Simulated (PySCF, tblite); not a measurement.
# C₅H₄BrO₃P: geometry, infrared bands and NMR shifts

Wanted: the infrared bands and NMR shifts of C₅H₄BrO₃P (`COC(=O)c1occ(Br)p1`), by calculation.

Computed with tblite 0.8.0 and PySCF 2.14.0, with density-fitted response routines of our own, on a single molecule in the gas phase. Atoms are numbered from 0 throughout.

## 1. The starting structure

14 atoms, charge 0, multiplicity 1; geometry from: force field or distance geometry start.

Bonds of the start (Å): C0–O1 1.39, O1–C2 1.39, C2–O3 1.27, C2–C4 1.47, C4–O5 1.27, O5–C6 1.27, C6–C7 1.38, C7–Br8 1.92, C7–P9 1.78, P9–C4 1.73, C0–H10 1.13, C0–H11 1.10, C0–H12 1.11, C6–H13 1.11.

## 2. Geometry optimisation with GFN2-xTB

The job: settings as JSON, then the geometry in Å.

```
{"job": {"kind": "relax", "xc": "GFN2-xTB", "basis": "xTB"}, "charge": 0, "multiplicity": 1}
C     -3.031900     0.708800     0.581500
O     -1.646700     0.562500     0.610200
C     -0.899800    -0.133000    -0.336000
O     -1.447100    -0.673100    -1.346800
C      0.553200    -0.184500    -0.119400
O      1.361800    -0.765500    -0.902400
C      2.616100    -0.781500    -0.680600
C      3.055700    -0.134400     0.457400
Br     4.883300    -0.015400     1.032300
P      1.529200     0.476600     1.143100
H     -3.524300    -0.231600     0.203800
H     -3.385000     0.950600     1.598200
H     -3.412400     1.511700    -0.075800
H      3.347400    -1.291700    -1.347700
```

Started as:

```sh
> OMP_NUM_THREADS=1 python probes_run.py task.json out
```

This one command runs all jobs of the session in turn.

What it wrote:

```text
step      E/eV     max force
  0    -856.79373    5.950
  1    -857.46774    4.488
  2    -857.59459    2.083
  3    -857.67501    0.984
  4    -857.74682    0.903
  5    -857.79534    0.959
  6    -857.85212    0.612
  7    -857.87841    0.431
  8    -857.90396    0.506
  9    -857.92316    0.482
 10    -857.93928    0.350
 11    -857.94924    0.348
 12    -857.95612    0.291
 13    -857.96127    0.199
 14    -857.96560    0.156
 15    -857.96884    0.126
 16    -857.97092    0.117
 17    -857.97250    0.116
 18    -857.97413    0.105
 19    -857.97574    0.109
 20    -857.97699    0.107
 21    -857.97782    0.083
 22    -857.97847    0.077
 23    -857.97912    0.075
 24    -857.97975    0.080
 25    -857.98033    0.072
 26    -857.98102    0.074
 27    -857.98214    0.114
 28    -857.98412    0.160
 29    -857.98696    0.164
 30    -857.98930    0.115
 31    -857.99038    0.073
 32    -857.99089    0.051
 33    -857.99117    0.047
 34    -857.99140    0.033
 35    -857.99155    0.019
 36    -857.99161    0.016
 37    -857.99163    0.012
 38    -857.99165    0.010
 39    -857.99167    0.009
```

Hardware: 1 thread of Intel Xeon Platinum 8375C at 2.90GHz, shared host.

Step by step: (not every step is listed)

```
step  energy from step 0 (eV)  largest force (eV/Å)
   0                   0.0000                5.9496
   1                  -0.6740                4.4878
   2                  -0.8009                2.0831
   3                  -0.8813                0.9843
   4                  -0.9531                0.9034
   5                  -1.0016                0.9592
   6                  -1.0584                0.6123
   7                  -1.0847                0.4313
   8                  -1.1102                0.5059
  10                  -1.1456                0.3503
  12                  -1.1624                0.2907
  14                  -1.1719                0.1564
  16                  -1.1772                0.1166
  18                  -1.1804                0.1046
  20                  -1.1833                0.1066
  22                  -1.1847                0.0770
  24                  -1.1860                0.0798
  26                  -1.1873                0.0740
  28                  -1.1904                0.1601
  30                  -1.1956                0.1153
  32                  -1.1972                0.0508
  34                  -1.1977                0.0327
  35                  -1.1978                0.0188
  36                  -1.1979                0.0158
  37                  -1.1979                0.0124
  38                  -1.1979                0.0097
  39                  -1.1979                0.0094
```

Close pairs (by a distance rule), those that changed most:

```
  bond  before (Å)  after (Å)  change (Å)
 C4–O5       1.267      1.343      +0.076
 C2–O3       1.270      1.202      -0.068
 O5–C6       1.274      1.323      +0.049
 O1–C2       1.392      1.346      -0.046
C6–H13       1.114      1.076      -0.037
C0–H10       1.127      1.091      -0.035
C7–Br8       1.920      1.887      -0.033
 C0–O1       1.393      1.421      +0.027
```

The next job starts from the end point, and lists it.

## 3. Harmonic vibrations with GFN2-xTB

The job: settings as JSON, then the geometry in Å.

```
{"job": {"kind": "ir", "xc": "GFN2-xTB", "basis": "xTB"}, "charge": 0, "multiplicity": 1}
C     -2.868679     0.686378     0.602864
O     -1.459655     0.508415     0.632427
C     -0.916273    -0.163686    -0.399311
O     -1.533650    -0.632943    -1.317221
C      0.530733    -0.213302    -0.186737
O      1.319377    -0.854870    -1.064467
C      2.590471    -0.791608    -0.702625
C      2.821830    -0.105243     0.454294
Br     4.550665     0.116433     1.176471
P      1.315211     0.524221     1.161871
H     -3.358076    -0.229547     0.266823
H     -3.168981     0.934908     1.617373
H     -3.127379     1.498909    -0.079102
H      3.303728    -1.278537    -1.344752
```

What it wrote:

```text
mode    cm-1     km/mol
  1     -35.4      0.05
  2      61.6      2.36
  3      64.2      2.07
  4      77.0      0.29
  5     153.3      6.83
  6     192.7      2.45
  7     239.2      5.71
  8     269.0      0.12
  9     286.4      9.66
 10     423.6      2.69
 11     431.0      1.61
 12     441.5      7.03
 13     533.3      9.35
 14     653.1      6.33
 15     694.0     31.15
 16     734.9     29.44
 17     780.9      9.09
 18     790.7      6.72
 19     956.1     22.18
 20     985.4     46.33
 21    1111.8    153.04
 22    1113.3     27.36
 23    1127.8     77.05
 24    1155.1     93.20
 25    1223.0     53.82
 26    1238.0     86.61
 27    1272.5    177.58
 28    1383.4      9.13
 29    1440.0      9.41
 30    1452.9     33.04
 31    1458.6      5.16
 32    1769.1    597.82
 33    2978.6     14.14
 34    2990.9     12.55
 35    3045.1      5.32
 36    3127.2      6.60
```

Which atoms move in the most intense modes:

```
cm⁻¹  km/mol                                 atoms
 985    46.3             C0 28 %, C2 28 %, O1 17 %
1112   153.0  O1 24 %, H10 19 %, C0 19 %, H12 16 %
1128    77.0  H12 27 %, O1 21 %, C0 20 %, H11 13 %
1155    93.2  O1 26 %, H11 21 %, H10 20 %, C0 13 %
1223    53.8             O5 34 %, C4 27 %, C6 24 %
1238    86.6   C4 30 %, H13 17 %, C6 14 %, C7 14 %
1272   177.6             C4 60 %, O5 13 %, C2 12 %
1769   597.8                      C2 63 %, O3 35 %
```

## 4. NMR shieldings: PBE0/pcSseg-1

Settings changed since step 3:

```diff
@@ -1,2 +1,2 @@
-{"job": {"kind": "ir", "xc": "GFN2-xTB", "basis": "xTB"}, "charge": 0, "multiplicity": 1}
+{"job": {"kind": "nmr", "xc": "PBE0", "basis": "pcSseg-1"}, "charge": 0, "multiplicity": 1}
 C     -2.868679     0.686378     0.602864
```

Method: GIAO PBE0/pcSseg-1 NMR shielding, non-relativistic, gas phase.

What it wrote:

```text
coarse grid: 65072 points
cycle   1  E = -3332.7059671550  dE =  8.582e-01  |g| = 1.149e+00  |ddm| = 4.046e+00
cycle   2  E = -3332.2825254423  dE =  4.234e-01  |g| = 1.783e+00  |ddm| = 2.115e+00
cycle   3  E = -3332.8375407287  dE = -5.550e-01  |g| = 4.472e-01  |ddm| = 1.746e+00
cycle   4  E = -3332.8684401282  dE = -3.090e-02  |g| = 1.821e-01  |ddm| = 3.975e-01
cycle   5  E = -3332.8740553719  dE = -5.615e-03  |g| = 3.740e-02  |ddm| = 1.287e-01
cycle   6  E = -3332.8742374038  dE = -1.820e-04  |g| = 1.190e-02  |ddm| = 3.391e-02
cycle   7  E = -3332.8742615409  dE = -2.414e-05  |g| = 5.311e-03  |ddm| = 1.705e-02
cycle   8  E = -3332.8742680857  dE = -6.545e-06  |g| = 1.419e-03  |ddm| = 5.885e-03
final grid: 136152 points
cycle   9  E = -3332.8743028337  dE =  1.433e-06  |g| = 2.848e-03  |ddm| = 4.126e-03
cycle  10  E = -3332.8742956211  dE =  7.213e-06  |g| = 6.145e-03  |ddm| = 7.944e-03
cycle  11  E = -3332.8743047311  dE = -9.110e-06  |g| = 3.690e-04  |ddm| = 5.543e-03
cycle  12  E = -3332.8743047587  dE = -2.762e-08  |g| = 4.993e-05  |ddm| = 3.985e-04
cycle  13  E = -3332.8743047593  dE = -6.021e-10  |g| = 8.545e-06  |ddm| = 5.972e-05
converged SCF energy = -3332.8743047593

GIAO shielding tensors (ppm)
atom      isotropic    diamagn.    paramagn.     s11        s22        s33       span
  0 C      134.006     240.952    -106.946    101.985    119.708    180.324     78.339
  1 O      160.642     403.671    -243.028    -11.136    221.342    271.720    282.856
  2 C       22.281     248.905    -226.624    -75.374     68.716     73.501    148.874
  3 O      -73.035     401.390    -474.425   -352.532   -207.458    340.885    693.417
  4 C       -4.548     261.020    -265.567   -135.509     39.328     82.537    218.046
  5 O      -19.968     395.095    -415.063   -256.313    -44.447    240.857    497.170
  6 C       28.053     249.154    -221.101    -62.325     53.112     93.372    155.697
  7 C       36.278     265.508    -229.230    -64.260     56.293    116.800    181.060
  8 Br    2188.593    3119.013    -930.420   1614.059   2057.727   2893.992   1279.932
  9 P      121.487     967.833    -846.346   -140.664     47.601    457.523    598.187
 10 H       27.033      27.227      -0.194     23.130     25.462     32.506      9.376
 11 H       27.877      27.157       0.721     23.620     26.412     33.600      9.980
 12 H       27.948      27.176       0.772     23.683     25.538     34.624     10.941
 13 H       23.472      28.910      -5.438     18.992     23.084     28.340      9.348
```

Wall time 49 s (1 thread of Intel Xeon Platinum 8375C at 2.90GHz, shared host); peak memory 0.93 GiB.

Shifts follow as δ = σ(reference) − σ, with reference shieldings (ppm) from runs at the same level and on the same kind of geometry: 1H TMS 31.72, 13C TMS 186.9, 17O H2O 336.1, 31P H3PO4 318.4, 79Br HBr 2622. The references are single molecules in the gas phase, so shifts against H2O, NH3, PH3, H3PO4 or CFCl3 are not on the usual liquid scales and can be off by tens of ppm. Atoms listed in one row are averaged.

```
        atoms                                          environment  σ (ppm)  δ (ppm)  δ scaled to CDCl3
           C4  substituted aromatic carbon next to the ring oxygen     -4.5    191.5              185.0
           C2                                ester carbonyl carbon     22.3    164.6              158.8
           C6                  aromatic CH next to the ring oxygen     28.1    158.9              153.1
           C7                      aromatic carbon bearing bromine     36.3    150.6              130.3
           C0                            methyl carbon bonded to O    134.0     52.9               49.7
          H13   hydrogen on an aromatic CH next to the ring oxygen    23.47     8.25               7.88
H10, H11, H12              hydrogen on a methyl carbon bonded to O    27.62     4.10               3.97
           O3                                ester carbonyl oxygen    -73.0    409.1                  –
           O5                                 aromatic ring oxygen    -20.0    356.0                  –
           O1                                  ester alkoxy oxygen    160.6    175.4                  –
          Br8                                  bromine bonded to C     2189      433                  –
           P9       phosphorus bonded to 2 C, in a 5-membered ring    121.5    196.9                  –
```

The scaled column applies a straight-line fit of computed shieldings to shifts measured in CDCl3, with any fitted terms for Cl, Br or S neighbours (root-mean-square error 0.16 ppm for H, 1.9 ppm for C).

Charges from the same density, by scheme (e):

```
atoms  Mulliken    IAO  Hirshfeld  ESP fit
   C0     -0.02  -0.21      -0.03    -0.26
   O1     -0.49  -0.35      -0.10    -0.32
   C2      0.54   0.50       0.18     0.72
   O3     -0.39  -0.45      -0.26    -0.52
   C4     -0.16  -0.12      -0.01    -0.02
   O5     -0.31  -0.17      -0.03    -0.13
   C6      0.32   0.04       0.02     0.07
   C7     -0.50  -0.35      -0.10    -0.17
  Br8     -0.06   0.05      -0.01     0.00
   P9      0.57   0.39       0.10     0.02
```

Mayer bond orders: C0–O1 0.86, O1–C2 1.08, C2–O3 1.97, C2–C4 0.97, C4–O5 1.04, O5–C6 1.12, C6–C7 1.50, C7–Br8 1.02, C7–P9 1.07, P9–C4 1.45.

Ring of atoms C4, O5, C6, C7, P9: NICS(0) -10.8, NICS(1) -10.4, NICS(1)zz -22.5 ppm (means of both faces).

## 5. Outcome

```
                                                              quantity                                 value
                             strongest single infrared mode (GFN2-xTB)                 1769 cm⁻¹, 598 km/mol
                                          zero-point energy (GFN2-xTB)                         52.4 kcal/mol
                                13C shifts against TMS (PBE0/pcSseg-1)  191.5, 164.6, 158.9, 150.6, 52.9 ppm
1H shifts against TMS (PBE0/pcSseg-1, means over atoms taken as alike)                        8.25, 4.10 ppm
                                17O shifts against H2O (PBE0/pcSseg-1)               409.1, 356.0, 175.4 ppm
                               79Br shifts against HBr (PBE0/pcSseg-1)                               433 ppm
                              31P shifts against H3PO4 (PBE0/pcSseg-1)                             196.9 ppm
```

In words: The optimisation took 39 steps and gained 1.198 eV; among the close pairs (by a distance rule), C4–O5 changed most, from 1.267 to 1.343 Å. The lowest mode is imaginary (35i cm⁻¹), so the xTB geometry is not a minimum. The strongest single mode, at 1769 cm⁻¹, moves mainly C2 and O3. Unscaled tight-binding wavenumbers are off by several per cent, some by more. Its intensities can rank the bands wrongly. C7 stands next to heavy halogen, whose spin-orbit shielding this run leaves out, so the computed shift lies too far downfield, most of all for carbon beside Br or I. The most deshielded hydrogen is H13 (hydrogen on an aromatic CH next to the ring oxygen), at 8.25 ppm: aromatic region. At PBE0/pcSseg-1: The largest span, 1280 ppm, is at Br8, where the paramagnetic term is -930 ppm. NICS(1)zz of -22 ppm above the planar ring from C4 marks a diatropic (aromatic) ring current. Spin-orbit coupling is left out, which matters for shieldings and couplings at and beside the heavy atoms.
